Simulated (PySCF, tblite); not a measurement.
**C2H7BF4O5Si2, an adsorbate on a surface model (vicinal silanol): infrared bands, NMR shifts and interaction energy**

Wanted: the infrared bands, NMR shifts and interaction energy for `O[SiH2]O[SiH2]OB(O)O` with `FC(F)=C(F)F`.

Computed with tblite 0.8.0 and PySCF 2.14.0; each step states its level. No surroundings beyond the atoms listed, unless a continuum is named. Atoms count from 0, parts from 1.

### 1 Starting point

21 atoms, charge 0, multiplicity 1; geometry: rigid parts in contact. Parts: 1 = atoms 0–14, `O[SiH2]O[SiH2]OB(O)O`, charge 0; 2 = atoms 15–20, `FC(F)=C(F)F`, charge 0.

### 2 Bringing the parts together with GFN1-xTB

The job: settings as JSON, then the geometry in Å.

```
{"job": {"kind": "dock", "xc": "GFN1-xTB", "basis": "xTB"}, "charge": 0, "multiplicity": 1, "parts": [{"atoms": "0-14", "charge": 0, "multiplicity": 1}, {"atoms": "15-20", "charge": 0, "multiplicity": 1}]}
O     -0.810839     1.324533    -2.755983
Si    -0.063468     2.171868    -1.619812
O      0.534009     1.233506    -0.392433
Si     1.150142     0.343051     0.856217
O      0.294204    -0.996213     1.159867
B     -0.511245    -2.121699     1.347669
O     -1.711936    -2.205275     0.720609
O     -0.093975    -3.129148     2.157297
H     -1.230187     0.830793    -3.445189
H     -1.040569     3.052547    -1.027841
H      1.070099     2.820355    -2.231562
H      1.078066     1.165621     2.039608
H      2.474074    -0.076354     0.465119
H     -1.905682    -1.438146     0.177852
H      0.767309    -2.975439     2.548580
F      3.888506     1.700130     4.565035
C      2.942177     0.809978     4.349119
F      1.815891     1.087574     4.972903
C      3.106922    -0.256393     3.585302
F      2.160786    -1.147042     3.370422
F      4.232517    -0.533211     2.960007
```

With the program's defaults for keys left out, this is: GFN1-xTB search for minima from random contacts, gas phase.

Started as:

```sh
OMP_NUM_THREADS=1 python cluster_run.py task.json out
```

The driver reads the jobs from task.json and runs them one after another.

Standard output:

```text
step      E/eV     max force
  0   -1568.51253    0.163
  1   -1568.51332    0.095
  2   -1568.51375    0.087
  3   -1568.51515    0.126
  4   -1568.51591    0.145
  5   -1568.51678    0.092
  6   -1568.51777    0.079
  7   -1568.51870    0.071
  8   -1568.51953    0.081
  9   -1568.52045    0.116
 10   -1568.52158    0.109
 11   -1568.52299    0.097
 12   -1568.52438    0.104
 13   -1568.52556    0.067
 14   -1568.52659    0.071
 15   -1568.52767    0.090
 16   -1568.52888    0.098
 17   -1568.52996    0.078
 18   -1568.53067    0.057
 19   -1568.53115    0.061
 20   -1568.53164    0.082
 21   -1568.53224    0.095
 22   -1568.53288    0.073
 23   -1568.53340    0.043
 24   -1568.53383    0.056
 25   -1568.53425    0.073
 26   -1568.53463    0.064
 27   -1568.53496    0.036
 28   -1568.53525    0.034
 29   -1568.53558    0.062
 30   -1568.53597    0.079
 31   -1568.53640    0.068
 32   -1568.53682    0.049
 33   -1568.53730    0.054
 34   -1568.53788    0.057
 35   -1568.53851    0.069
 36   -1568.53907    0.050
 37   -1568.53954    0.050
 38   -1568.54000    0.059
 39   -1568.54053    0.056
 40   -1568.54112    0.057
 41   -1568.54170    0.054
 42   -1568.54235    0.059
 43   -1568.54313    0.066
 44   -1568.54383    0.052
 45   -1568.54429    0.041
 46   -1568.54466    0.040
 47   -1568.54503    0.052
 48   -1568.54540    0.055
 49   -1568.54570    0.036
 50   -1568.54593    0.033
 51   -1568.54615    0.038
 52   -1568.54643    0.054
 53   -1568.54678    0.063
 54   -1568.54715    0.054
 55   -1568.54752    0.040
 56   -1568.54787    0.045
 57   -1568.54822    0.046
 58   -1568.54859    0.044
 59   -1568.54900    0.042
 60   -1568.54943    0.045
 61   -1568.54986    0.046
 62   -1568.55030    0.050
 63   -1568.55074    0.038
 64   -1568.55109    0.035
 65   -1568.55132    0.028
 66   -1568.55148    0.026
 67   -1568.55164    0.027
 68   -1568.55185    0.035
 69   -1568.55206    0.038
 70   -1568.55224    0.027
 71   -1568.55235    0.026
 72   -1568.55246    0.033
 73   -1568.55261    0.035
 74   -1568.55281    0.036
 75   -1568.55300    0.039
 76   -1568.55314    0.039
 77   -1568.55329    0.029
 78   -1568.55344    0.026
 79   -1568.55356    0.027
 80   -1568.55368    0.030
 81   -1568.55384    0.038
 82   -1568.55411    0.049
 83   -1568.55448    0.050
 84   -1568.55483    0.041
 85   -1568.55513    0.034
 86   -1568.55546    0.042
 87   -1568.55601    0.063
 88   -1568.55685    0.081
 89   -1568.55768    0.072
 90   -1568.55835    0.056
 91   -1568.55900    0.050
 92   -1568.55968    0.062
 93   -1568.56075    0.088
 94   -1568.56214    0.146
 95   -1568.56292    0.123
 96   -1568.56438    0.133
 97   -1568.56545    0.078
 98   -1568.56633    0.056
 99   -1568.56711    0.086
100   -1568.56771    0.081
101   -1568.56822    0.052
102   -1568.56862    0.051
103   -1568.56900    0.058
104   -1568.56944    0.066
105   -1568.56980    0.045
106   -1568.57002    0.031
107   -1568.57017    0.022
108   -1568.57033    0.022
109   -1568.57045    0.018
110   -1568.57054    0.017
111   -1568.57060    0.016
112   -1568.57066    0.015
113   -1568.57073    0.023
114   -1568.57080    0.025
115   -1568.57086    0.022
116   -1568.57092    0.022
117   -1568.57099    0.017
118   -1568.57106    0.015
119   -1568.57112    0.014

distinct minima (kcal/mol above the one taken): 0.00 0.16 1.46
by PBE0-D3(BJ)/def2-SVP single points: 0.00 1.17 2.64
binding energy -3.184 kcal/mol
```

The steps of the relaxation:

| step | energy from step 0 (eV) | largest force (eV/Å) |
| --- | --- | --- |
| 0 | 0.0000 | 0.1628 |
| 5 | -0.0042 | 0.0926 |
| 10 | -0.0091 | 0.1085 |
| 15 | -0.0151 | 0.0895 |
| 20 | -0.0191 | 0.0821 |
| 25 | -0.0217 | 0.0730 |
| 30 | -0.0234 | 0.0790 |
| 35 | -0.0260 | 0.0698 |
| 40 | -0.0286 | 0.0568 |
| 45 | -0.0318 | 0.0406 |
| 50 | -0.0334 | 0.0324 |
| 55 | -0.0350 | 0.0391 |
| 60 | -0.0369 | 0.0453 |
| 65 | -0.0388 | 0.0279 |
| 70 | -0.0397 | 0.0266 |
| 75 | -0.0405 | 0.0388 |
| 80 | -0.0412 | 0.0300 |
| 85 | -0.0426 | 0.0341 |
| 90 | -0.0458 | 0.0565 |
| 95 | -0.0504 | 0.1233 |
| 100 | -0.0552 | 0.0819 |
| 105 | -0.0573 | 0.0444 |
| 110 | -0.0580 | 0.0162 |
| 115 | -0.0583 | 0.0216 |
| 119 | -0.0586 | 0.0148 |

Distances of close pairs at the start and the end, largest changes first:

| bond | before (Å) | after (Å) | change (Å) |
| --- | --- | --- | --- |
| O4–B5 | 1.397 | 1.403 | +0.006 |
| C18–F19 | 1.317 | 1.323 | +0.006 |
| B5–O7 | 1.358 | 1.354 | -0.004 |
| C18–F20 | 1.317 | 1.315 | -0.002 |
| C16–F17 | 1.317 | 1.316 | -0.001 |
| F15–C16 | 1.317 | 1.316 | -0.001 |
| O7–H14 | 0.958 | 0.960 | +0.001 |
| O2–Si3 | 1.653 | 1.654 | +0.001 |

Contacts between the parts in the structure taken on (a selection, picked against the atoms' radii; other short pairs can be missing):

| atoms | distance (Å) | kind (by distance and angle) | angle (°) |
| --- | --- | --- | --- |
| H14···F19 | 2.04 | hydrogen bond | 167 |

Minima and a leading contact of each: 0.00 kcal/mol, H14···F19 2.04 Å (hydrogen bond); 0.16 kcal/mol, H14···F19 2.02 Å (hydrogen bond); 1.46 kcal/mol, H14···F15 2.09 Å (hydrogen bond).

### 3 Infrared spectrum: GFN1-xTB

The job: settings as JSON, then the geometry in Å.

```
{"job": {"kind": "ir", "xc": "GFN1-xTB", "basis": "xTB"}, "charge": 0, "multiplicity": 1, "parts": [{"atoms": "0-14", "charge": 0, "multiplicity": 1}, {"atoms": "15-20", "charge": 0, "multiplicity": 1}]}
O     -0.863215     1.113621    -2.727392
Si    -0.166716     2.147702    -1.720969
O      0.487954     1.414658    -0.387649
Si     1.139974     0.725337     0.966632
O      0.454017    -0.689369     1.346977
B     -0.314682    -1.858638     1.444049
O     -1.351991    -2.038730     0.586835
O     -0.028886    -2.795347     2.378673
H     -1.263696     0.531416    -3.355954
H     -1.191081     3.038281    -1.234807
H      0.922282     2.777894    -2.425021
H      0.883345     1.628210     2.062530
H      2.528841     0.461886     0.679625
H     -1.456827    -1.309129    -0.028289
H      0.729446    -2.592470     2.930810
F      3.467124     1.539805     3.965430
C      2.769950     0.437586     4.138891
F      1.721650     0.600018     4.917109
C      3.105978    -0.726748     3.608822
F      2.408670    -1.833225     3.805285
F      4.164662    -0.911724     2.851201
```

With the program's defaults for keys left out, this is: GFN1-xTB harmonic vibrations, gas phase.

Standard output:

```text
mode    cm-1     km/mol
  1     -21.4      4.73
  2      -2.7      0.32
  3      20.7      0.81
  4      26.2      0.50
  5      28.3      0.22
  6      34.4      0.17
  7      38.5      0.85
  8      44.3      0.76
  9      81.0      0.04
 10     106.8      0.53
 11     138.8      4.68
 12     165.8      4.29
 13     166.7      1.97
 14     192.7      0.00
 15     236.9      5.19
 16     255.3      0.21
 17     293.2     58.72
 18     344.9    255.02
 19     354.3      0.09
 20     374.7    129.26
 21     380.6     39.36
 22     404.2     46.63
 23     468.8     89.26
 24     494.2      5.86
 25     496.7      0.89
 26     518.0     55.02
 27     522.8     16.91
 28     538.4    158.40
 29     594.9     19.15
 30     609.1    104.23
 31     630.3    805.71
 32     642.6     21.04
 33     710.2      0.22
 34     719.4      7.95
 35     778.1      0.58
 36     815.0    970.19
 37     842.0    139.80
 38     862.9    113.60
 39     874.7    355.33
 40     923.8    148.23
 41     943.1     31.40
 42     947.9    249.28
 43    1015.8    490.43
 44    1108.9     26.59
 45    1125.4    390.65
 46    1242.0   1041.55
 47    1267.4    177.02
 48    1281.3    464.23
 49    1391.2    499.04
 50    1850.0      0.66
 51    2250.9    220.44
 52    2255.4    371.26
 53    2266.5     77.89
 54    2272.4     73.84
 55    3700.6     76.30
 56    3709.0    122.68
 57    3839.9    106.38
```

The strongest bands and the atoms that carry them:

| cm⁻¹ | km/mol | atoms |
| --- | --- | --- |
| 630 | 805.7 | B5 43 %, O4 12 % |
| 815 | 970.2 | H11 25 %, H12 24 %, H9 16 %, H10 16 % |
| 1016 | 490.4 | O2 73 % |
| 1242 | 1041.5 | B5 55 %, O4 21 % |
| 1281 | 464.2 | C16 61 %, F17 13 %, F15 12 % |
| 1391 | 499.0 | B5 73 %, O7 12 %, O6 10 % |

Strongest bands of the parts alone (cm⁻¹, km/mol): part 1: 628 (764), 816 (950), 1258 (1264); part 2: 409 (43), 1128 (433), 1282 (434).

On forming the cluster at 298.15 K and 1 atm (harmonic, kcal/mol): zero-point energy +0.37, all enthalpy terms beyond the electronic energy +0.62, −TΔS +12.00. 2 imaginary modes are left out of these sums, so they are rough.

### 4 Nuclear shieldings: PBE0/pcSseg-1

The job, as its differences from that of step 3:

```diff
@@ -1,2 +1,2 @@
-{"job": {"kind": "ir", "xc": "GFN1-xTB", "basis": "xTB"}, "charge": 0, "multiplicity": 1, "parts": [{"atoms": "0-14", "charge": 0, "multiplicity": 1}, {"atoms": "15-20", "charge": 0, "multiplicity": 1}]}
+{"job": {"kind": "nmr", "xc": "PBE0", "basis": "pcSseg-1"}, "charge": 0, "multiplicity": 1, "parts": [{"atoms": "0-14", "charge": 0, "multiplicity": 1}, {"atoms": "15-20", "charge": 0, "multiplicity": 1}]}
 O     -0.863215     1.113621    -2.727392
```

Level: GIAO PBE0/pcSseg-1 NMR shielding, non-relativistic, gas phase.

Standard output:

```text
coarse grid: 20624 points
cycle   1  E = -1458.1708853341  dE =  2.379e+00  |g| = 1.628e+00  |ddm| = 4.253e+00
cycle   2  E = -1457.6471884137  dE =  5.237e-01  |g| = 2.385e+00  |ddm| = 2.430e+00
cycle   3  E = -1458.6127581434  dE = -9.656e-01  |g| = 1.541e-01  |ddm| = 1.629e+00
cycle   4  E = -1458.6154214166  dE = -2.663e-03  |g| = 9.096e-02  |ddm| = 1.384e-01
cycle   5  E = -1458.6167520684  dE = -1.331e-03  |g| = 1.539e-02  |ddm| = 5.682e-02
cycle   6  E = -1458.6167842099  dE = -3.214e-05  |g| = 6.545e-03  |ddm| = 1.205e-02
cycle   7  E = -1458.6167910389  dE = -6.829e-06  |g| = 1.045e-03  |ddm| = 4.110e-03
final grid: 197536 points
cycle   8  E = -1458.7700769084  dE = -6.297e-05  |g| = 1.192e-02  |ddm| = 2.362e-02
cycle   9  E = -1458.7700527790  dE =  2.413e-05  |g| = 1.708e-02  |ddm| = 1.580e-02
cycle  10  E = -1458.7700999248  dE = -4.715e-05  |g| = 7.392e-04  |ddm| = 9.550e-03
cycle  11  E = -1458.7700999881  dE = -6.324e-08  |g| = 3.989e-04  |ddm| = 6.581e-04
cycle  12  E = -1458.7701000132  dE = -2.516e-08  |g| = 8.408e-05  |ddm| = 2.448e-04
cycle  13  E = -1458.7701000143  dE = -1.082e-09  |g| = 2.434e-05  |ddm| = 6.256e-05
cycle  14  E = -1458.7701000144  dE = -9.095e-11  |g| = 7.832e-06  |ddm| = 1.866e-05
converged SCF energy = -1458.7701000144

GIAO shielding tensors (ppm)
atom      isotropic    diamagn.    paramagn.     s11        s22        s33       span
  0 O      305.408     392.187     -86.779    267.711    294.570    353.945     86.234
  1 Si     415.007     880.422    -465.415    400.785    415.089    429.148     28.363
  2 O      233.663     403.828    -170.165    146.914    236.540    317.535    170.621
  3 Si     409.216     886.784    -477.568    401.844    407.963    417.841     15.997
  4 O      222.078     405.937    -183.859    196.229    228.709    241.295     45.066
  5 B       85.082     202.195    -117.113     67.424     86.349    101.473     34.049
  6 O      240.613     392.626    -152.013    171.158    262.365    288.317    117.159
  7 O      244.963     387.822    -142.859    177.063    271.178    286.648    109.585
  8 H       27.613      33.546      -5.933     19.484     21.649     41.705     22.221
  9 H       26.803      30.463      -3.660     23.008     25.008     32.394      9.387
 10 H       26.816      29.233      -2.417     22.836     24.987     32.624      9.787
 11 H       26.896      36.100      -9.204     22.520     26.512     31.656      9.137
 12 H       26.856      36.127      -9.271     22.478     26.657     31.432      8.954
 13 H       28.282      38.808     -10.526     20.333     26.358     38.156     17.823
 14 H       27.528      34.284      -6.756     18.472     23.629     40.484     22.012
 15 F      308.334     469.919    -161.586    285.506    289.344    350.150     64.644
 16 C       31.918     252.256    -220.338      2.595     26.174     66.985     64.390
 17 F      305.894     472.593    -166.699    283.681    286.240    347.762     64.081
 18 C       31.441     250.783    -219.342      2.232     25.207     66.884     64.652
 19 F      320.303     473.494    -153.191    292.954    306.532    361.423     68.470
 20 F      310.400     471.240    -160.840    282.925    288.946    359.329     76.404

== part 1 alone, relaxed ==
coarse grid: 14104 points
cycle   1  E = -983.3166930705  dE =  1.212e+00  |g| = 1.412e+00  |ddm| = 3.541e+00
cycle   2  E = -982.9389584494  dE =  3.777e-01  |g| = 2.018e+00  |ddm| = 2.172e+00
cycle   3  E = -983.6524604777  dE = -7.135e-01  |g| = 1.316e-01  |ddm| = 1.464e+00
cycle   4  E = -983.6546405968  dE = -2.180e-03  |g| = 7.746e-02  |ddm| = 1.299e-01
cycle   5  E = -983.6556345517  dE = -9.940e-04  |g| = 1.136e-02  |ddm| = 4.829e-02
cycle   6  E = -983.6556518339  dE = -1.728e-05  |g| = 5.242e-03  |ddm| = 9.521e-03
cycle   7  E = -983.6556563208  dE = -4.487e-06  |g| = 7.207e-04  |ddm| = 3.203e-03
final grid: 128704 points
cycle   8  E = -983.7470613558  dE = -2.663e-05  |g| = 1.053e-02  |ddm| = 1.541e-02
cycle   9  E = -983.7470427781  dE =  1.858e-05  |g| = 1.486e-02  |ddm| = 1.404e-02
cycle  10  E = -983.7470788860  dE = -3.611e-05  |g| = 6.983e-04  |ddm| = 8.674e-03
cycle  11  E = -983.7470789588  dE = -7.277e-08  |g| = 3.064e-04  |ddm| = 6.082e-04
cycle  12  E = -983.7470789739  dE = -1.510e-08  |g| = 5.533e-05  |ddm| = 1.824e-04
cycle  13  E = -983.7470789743  dE = -4.652e-10  |g| = 1.995e-05  |ddm| = 4.659e-05
converged SCF energy = -983.7470789743

GIAO shielding tensors (ppm)
atom      isotropic    diamagn.    paramagn.     s11        s22        s33       span
  0 O      305.189     390.111     -84.922    268.746    293.202    353.621     84.875
  1 Si     415.470     878.747    -463.277    401.419    415.546    429.445     28.025
  2 O      233.812     401.224    -167.413    150.975    237.493    312.967    161.992
  3 Si     409.625     881.430    -471.805    400.629    409.384    418.862     18.233
  4 O      222.491     398.909    -176.418    191.868    230.841    244.764     52.896
  5 B       85.262     198.511    -113.249     68.615     87.413     99.759     31.144
  6 O      241.911     389.384    -147.473    171.662    265.650    288.421    116.759
  7 O      243.820     383.808    -139.988    175.124    266.339    289.999    114.875
  8 H       27.613      32.372      -4.759     19.680     21.556     41.602     21.921
  9 H       26.793      29.399      -2.605     23.135     24.857     32.388      9.252
 10 H       26.826      27.994      -1.169     22.952     24.855     32.670      9.718
 11 H       26.873      30.446      -3.573     22.944     25.284     32.392      9.447
 12 H       26.817      30.884      -4.067     22.852     25.312     32.288      9.436
 13 H       28.266      36.230      -7.964     20.992     26.024     37.781     16.789
 14 H       28.409      31.859      -3.451     21.777     25.439     38.010     16.233

== part 2 alone, relaxed ==
coarse grid: 6520 points
cycle   1  E = -474.8538286829  dE =  1.130e+00  |g| = 8.112e-01  |ddm| = 2.337e+00
cycle   2  E = -474.7215829263  dE =  1.322e-01  |g| = 1.243e+00  |ddm| = 1.030e+00
cycle   3  E = -474.9585365992  dE = -2.370e-01  |g| = 5.599e-02  |ddm| = 6.603e-01
cycle   4  E = -474.9589577690  dE = -4.212e-04  |g| = 1.122e-02  |ddm| = 2.649e-02
cycle   5  E = -474.9589755632  dE = -1.779e-05  |g| = 2.398e-03  |ddm| = 7.599e-03
cycle   6  E = -474.9589768270  dE = -1.264e-06  |g| = 1.969e-04  |ddm| = 1.831e-03
final grid: 68832 points
cycle   7  E = -475.0185106864  dE = -3.034e-05  |g| = 4.866e-03  |ddm| = 1.290e-02
cycle   8  E = -475.0185061666  dE =  4.520e-06  |g| = 7.468e-03  |ddm| = 6.394e-03
cycle   9  E = -475.0185147515  dE = -8.585e-06  |g| = 2.344e-04  |ddm| = 3.633e-03
cycle  10  E = -475.0185147618  dE = -1.023e-08  |g| = 7.774e-05  |ddm| = 2.102e-04
cycle  11  E = -475.0185147629  dE = -1.086e-09  |g| = 8.300e-06  |ddm| = 5.310e-05
cycle  12  E = -475.0185147629  dE = -8.185e-12  |g| = 4.314e-06  |ddm| = 6.293e-06
converged SCF energy = -475.0185147629

GIAO shielding tensors (ppm)
atom      isotropic    diamagn.    paramagn.     s11        s22        s33       span
  0 F      312.618     470.873    -158.255    285.603    290.107    362.145     76.542
  1 C       31.844     248.683    -216.838      4.251     25.851     65.431     61.180
  2 F      312.608     470.875    -158.267    285.540    290.144    362.139     76.599
  3 C       31.846     248.683    -216.837      4.251     25.853     65.432     61.181
  4 F      312.617     470.874    -158.257    285.570    290.125    362.155     76.586
  5 F      312.612     470.874    -158.262    285.579    290.128    362.131     76.552
```

It took 2.1 min on 1 thread of Arm Neoverse V2, shared host; peak memory 1.4 GiB.

No reference compound was run at this level, so shieldings alone are listed.

| atoms | environment | σ (ppm) |
| --- | --- | --- |
| C18 | carbon bonded to C, 2 F | 31.4 |
| C16 | carbon bonded to C, 2 F | 31.9 |
| H9 | hydrogen on a silicon bonded to 2 O | 26.80 |
| H10 | hydrogen on a silicon bonded to 2 O | 26.82 |
| H12 | hydrogen on a silicon bonded to 2 O | 26.86 |
| H11 | hydrogen on a silicon bonded to 2 O | 26.90 |
| H14 | hydrogen on an oxygen bonded to B | 27.53 |
| H8 | hydrogen on an oxygen bonded to Si | 27.61 |
| H13 | hydrogen on an oxygen bonded to B | 28.28 |
| O4 | oxygen bonded to B, Si | 222.1 |
| O2 | oxygen bonded to 2 Si | 233.7 |
| O6 | oxygen bonded to B, H | 240.6 |
| O7 | oxygen bonded to B, H | 245.0 |
| O0 | oxygen bonded to Si, H | 305.4 |
| Si3 | silicon bonded to 2 O, 2 H | 409.2 |
| Si1 | silicon bonded to 2 O, 2 H | 415.0 |
| B5 | boron bonded to 3 O | 85.1 |
| F17 | fluorine bonded to C | 305.9 |
| F15 | fluorine bonded to C | 308.3 |
| F20 | fluorine bonded to C | 310.4 |
| F19 | fluorine bonded to C | 320.3 |

The run also stored atomic charges by several schemes (e):

| atoms | Mulliken | IAO | Hirshfeld | ESP fit |
| --- | --- | --- | --- | --- |
| O0 | -0.56 | -0.82 | -0.32 | -0.72 |
| Si1 | 1.04 | 1.24 | 0.46 | 0.77 |
| O2 | -0.74 | -0.89 | -0.31 | -0.40 |
| Si3 | 1.02 | 1.21 | 0.44 | 0.55 |
| O4 | -0.64 | -0.70 | -0.28 | -0.44 |
| B5 | 0.62 | 0.62 | 0.30 | 0.75 |
| O6 | -0.41 | -0.56 | -0.27 | -0.66 |
| O7 | -0.42 | -0.56 | -0.27 | -0.62 |
| F15 | -0.23 | -0.23 | -0.05 | -0.11 |
| C16 | 0.46 | 0.47 | 0.14 | 0.27 |
| F17 | -0.22 | -0.23 | -0.05 | -0.12 |
| C18 | 0.47 | 0.46 | 0.14 | 0.15 |
| F19 | -0.25 | -0.23 | -0.03 | -0.08 |
| F20 | -0.22 | -0.22 | -0.05 | -0.09 |

Mayer bond orders: O0–Si1 1.01, Si1–O2 0.91, O2–Si3 0.94, Si3–O4 0.96, O4–B5 0.94, B5–O6 1.22, B5–O7 1.24, F15–C16 1.02, C16–F17 1.02, C16–C18 1.74, C18–F19 0.96, C18–F20 1.02.

What binding changes (parts relaxed alone, same level, their own basis):

| atom | σ alone (ppm) | σ in the cluster | shift on binding (ppm) |
| --- | --- | --- | --- |
| F19 | 312.62 | 320.30 | -7.69 |
| F17 | 312.61 | 305.89 | +6.71 |
| F15 | 312.62 | 308.33 | +4.28 |
| F20 | 312.61 | 310.40 | +2.21 |
| O6 | 241.91 | 240.61 | +1.30 |
| H14 | 28.41 | 27.53 | +0.88 |
| H12 | 26.82 | 26.86 | -0.04 |
| H11 | 26.87 | 26.90 | -0.02 |
| H13 | 28.27 | 28.28 | -0.02 |

[end of part 1 of 3]
